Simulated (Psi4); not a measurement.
# InCl2F (SMILES [F][In]([Cl])[Cl]) at wB97X/def2-SVP (core potential)

What is the vertical singlet–triplet gap of InCl2F at wB97X/def2-SVP (core potential)? 

The calculation is run with Psi4 1.11.

4 further runs of the same task are left out: 2 that didn't finish, 2 set aside as unsound or not needed.

### Step 1. Starting point

The species is InCl2F (4 atoms), meant as a singlet with charge 0. SMILES: `[F][In]([Cl])[Cl]`. Geometry: relaxed at PBE0-D4/def2-TZVP.

Bond lengths: F1–In2 1.926 Å, In2–Cl3 2.285 Å, In2–Cl4 2.285 Å. Angles: F1–In2–Cl3 117.6°, F1–In2–Cl4 117.6°, Cl3–In2–Cl4 124.8°.

### Step 2. Energy and forces at wB97X/def2-SVP (core potential)

Contents of cl2fin.xyz:

```xyz
4
Cl2FIn
F      0.230900     0.992100     1.678900
In     0.019100     0.009200     0.035600
Cl     1.200200    -1.933300    -0.195800
Cl    -1.394700     0.871700    -1.539000
```

Contents of job.py:

```python
import psi4

psi4.set_memory(2200000000)
psi4.set_num_threads(1)
psi4.set_output_file('cl2fin.out', False)

with open('cl2fin.xyz') as f:
    atoms = ''.join(f.readlines()[2:])
geom = psi4.geometry('0 1\n' + atoms + 'symmetry c1')

psi4.set_options({
    'basis': 'def2-SVP',
    'puream': True,
    'e_convergence': 1e-09,
    'd_convergence': 1e-08,
    'scf_type': 'pk',
    'dft_radial_points': 99,
    'dft_spherical_points': 590,
})

e_tot, wfn = psi4.gradient("wb97x", return_wfn=True)
psi4.oeprop(wfn, "WIBERG_LOWDIN_INDICES", "DIPOLE", "MULLIKEN_CHARGES")
print('gradient / Eh bohr^-1')
print(e_tot.np.round(6))
print(f'energy = {wfn.energy():.10f} Eh')
```

On the command line:

```sh
python job.py
```

cl2fin.out (excerpt; [...] marks lines left out):

```text
[...]
    !!!  WARNING: ECP capability is in beta. Please check occupations closely.  !!!
[...]
  Running in c1 symmetry.
[...]
  Nuclear repulsion =  299.904224814640884
[...]
  Multiplicity = 1
[...]
  Nalpha       = 32
  Nbeta        = 32
[...]
    Number of basis functions: 76
[...]
   @RKS iter   1: -1210.00065633155441   -1.37944e+00   7.33335e-03 DIIS/ADIIS
[...]
   @RKS iter  12: -1210.13900236713789   -1.13687e-12   2.97348e-09 DIIS
[...]
    Orbital Energies [Eh]
    ---------------------
    Doubly Occupied:
       1A   -101.484838     2A   -101.484827     3A    -24.705809
       4A     -9.557169     5A     -9.557160     6A     -7.323505
       7A     -7.323493     8A     -7.316521     9A     -7.316510
      10A     -7.315886    11A     -7.315875    12A     -4.853935
      13A     -3.270640    14A     -3.261983    15A     -3.259568
      16A     -1.228498    17A     -0.992404    18A     -0.986143
      19A     -0.956180    20A     -0.954013    21A     -0.946824
      22A     -0.916757    23A     -0.910270    24A     -0.581246
      25A     -0.506460    26A     -0.502774    27A     -0.496411
      28A     -0.465741    29A     -0.452634    30A     -0.441917
      31A     -0.440318    32A     -0.436645
[...]
  @RKS Final Energy: -1210.13900236713789
   => Energetics <=
    Nuclear Repulsion Energy =            299.9042248146408838
    One-Electron Energy =               -2343.0268878812780713
    Two-Electron Energy =                 895.3855897457624451
    DFT Exchange-Correlation Energy =     -62.4019290462631773
    Empirical Dispersion Energy =           0.0000000000000000
    VV10 Nonlocal Energy =                  0.0000000000000000
    Total Energy =                      -1210.1390023671378913
[...]
  -Total Gradient:
     Atom            X                  Y                   Z
    ------   -----------------  -----------------  -----------------
       1       -0.000696478411    -0.003233282374    -0.005407501262
       2       -0.000106539992    -0.000546354106    -0.000887280966
       3       -0.003192390184     0.005546068045     0.000997678287
       4        0.003914343507    -0.002141139390     0.004669930211
[...]
 Multipole Moments:
 ------------------------------------------------------------------------------------
     Multipole            Electronic (a.u.)      Nuclear  (a.u.)        Total (a.u.)
 ------------------------------------------------------------------------------------
 L = 1.  Multiply by 2.5417464519 to convert [e a0] to [Debye]
 Dipole X            :          1.3948259           -1.4328123           -0.0379864
 Dipole Y            :          6.4740369           -6.6504950           -0.1764581
 Dipole Z            :         10.8282864          -11.1229823           -0.2946959
 Magnitude           :                                                    0.3455808
[...]
  Mulliken Charges: (a.u.)
   Center  Symbol    Alpha    Beta     Spin     Total
       1     F     4.71080  4.71080  0.00000 -0.42160
       2    IN    10.06054 10.06054  0.00000  0.87891
       3    CL     8.61432  8.61432  0.00000 -0.22864
       4    CL     8.61433  8.61433  0.00000 -0.22867
   Total alpha = 32.00000, Total beta = 32.00000, Total charge = -0.00000
  Wiberg Bond Indices using Orthogonal Lowdin Orbitals:
[...]
```

The script printed:

```text
gradient / Eh bohr^-1
[[-0.000696 -0.003233 -0.005408]
 [-0.000107 -0.000546 -0.000887]
 [-0.003192  0.005546  0.000998]
 [ 0.003914 -0.002141  0.00467 ]]
energy = -1210.1390023671 Eh
```

It took 19 s on 1 thread of Intel Xeon Platinum 8259CL at 2.50GHz (Skylake/Cascade Lake), shared host; peak memory 0.64 GiB.

### Step 3. The triplet, same level

Contents of job.in:

```
memory 2200 MB

molecule {
  0 3
  F
  In 1 r2
  Cl 2 r3 1 a3
  Cl 2 r4 1 a4 3 d4

  r2 = 1.926496
  r3 = 2.285137
  a3 = 117.59728
  r4 = 2.285192
  a4 = 117.59429
  d4 = -179.99539
  symmetry c1
  no_reorient
  no_com
}

set basis def2-SVP
set reference uks
set puream true
set e_convergence 1e-09
set d_convergence 1e-08
set scf_type pk
set dft_radial_points 99
set dft_spherical_points 590
set maxiter 100

e, wfn = gradient("wb97x", return_wfn=True)
oeprop(wfn, "MULLIKEN_CHARGES", "QUADRUPOLE", "MAYER_INDICES")
```

On the command line:

```sh
psi4 -n 1 job.in job.out
```

job.out (excerpt; [...] marks lines left out):

```text
[...]
    !!!  WARNING: ECP capability is in beta. Please check occupations closely.  !!!
[...]
  Running in c1 symmetry.
[...]
  Nuclear repulsion =  299.904196486732303
[...]
  Multiplicity = 3
[...]
  Nalpha       = 33
  Nbeta        = 31
[...]
    Number of basis functions: 76
[...]
   @UKS iter   1: -1209.81244160257074   -1.14804e+00   6.99243e-03 DIIS/ADIIS
[...]
   @UKS iter  50: -1209.93407480548785    1.36652e-10   5.78499e-09 DIIS
[...]
   @S^2 Observed:                2.011024197E+00
[...]
  @UKS Final Energy: -1209.93407480548785
   => Energetics <=
    Nuclear Repulsion Energy =            299.9041964867323031
    One-Electron Energy =               -2343.1588572635064338
    Two-Electron Energy =                 895.7116313727701709
    DFT Exchange-Correlation Energy =     -62.3910454014840994
    Empirical Dispersion Energy =           0.0000000000000000
    VV10 Nonlocal Energy =                  0.0000000000000000
    Total Energy =                      -1209.9340748054878532
[...]
  -Total Gradient:
     Atom            X                  Y                   Z
    ------   -----------------  -----------------  -----------------
       1        0.000002476081     0.000004103265     0.030974063689
       2       -0.000012762353    -0.000939725826     0.048731102010
       3        0.000002477756     0.069979038619    -0.039530454157
       4        0.000007942301    -0.069042106714    -0.039039859009
[...]
 Multipole Moments:
 ------------------------------------------------------------------------------------
     Multipole            Electronic (a.u.)      Nuclear  (a.u.)        Total (a.u.)
 ------------------------------------------------------------------------------------
 L = 1.  Multiply by 2.5417464519 to convert [e a0] to [Debye]
 Dipole X            :          0.0017450           -0.0018540           -0.0001090
 Dipole Y            :         -0.0300019            0.0011830           -0.0288189
 Dipole Z            :        -12.0229374           13.0385119            1.0155745
 Magnitude           :                                                    1.0159833
 L = 2.  Multiply by 1.3450342976 to convert [e a0^2] to [Debye ang]
 Quadrupole XX       :        -37.2871641            0.0000012          -37.2871628
 Quadrupole XY       :          0.0200504           -0.0200344            0.0000160
[...]
```

Wall time 53 s (1 thread of Intel Xeon Platinum 8259CL at 2.50GHz (Skylake/Cascade Lake), shared host); peak memory 0.65 GiB.

### Step 4. Results

Level: wB97X/def2-SVP (core potential).

| quantity | value |
| --- | --- |
| singlet: total energy | -1210.13900 Eh |
| singlet: dipole moment | 0.88 D |
| singlet: HOMO energy | -11.88 eV |
| singlet: LUMO energy | -0.78 eV |
| singlet: HOMO–LUMO gap | 11.10 eV |
| singlet: largest force on an atom | 0.333 eV/Å |
| triplet: total energy | -1209.93407 Eh |
| triplet: dipole moment | 2.58 D |
| triplet: HOMO energy (highest over α and β) | -6.50 eV |
| triplet: LUMO energy (lowest over α and β) | -6.45 eV |
| triplet: ⟨S²⟩ | 2.011 |
| triplet: largest force on an atom | 4.133 eV/Å |
| vertical energy of the triplet above the singlet | 5.576 eV |

At this shape the triplet lies 5.58 eV (129 kcal/mol) above the singlet. The largest force (singlet) is 0.33 eV/Å: the shape isn't a stationary point for this species at this level.
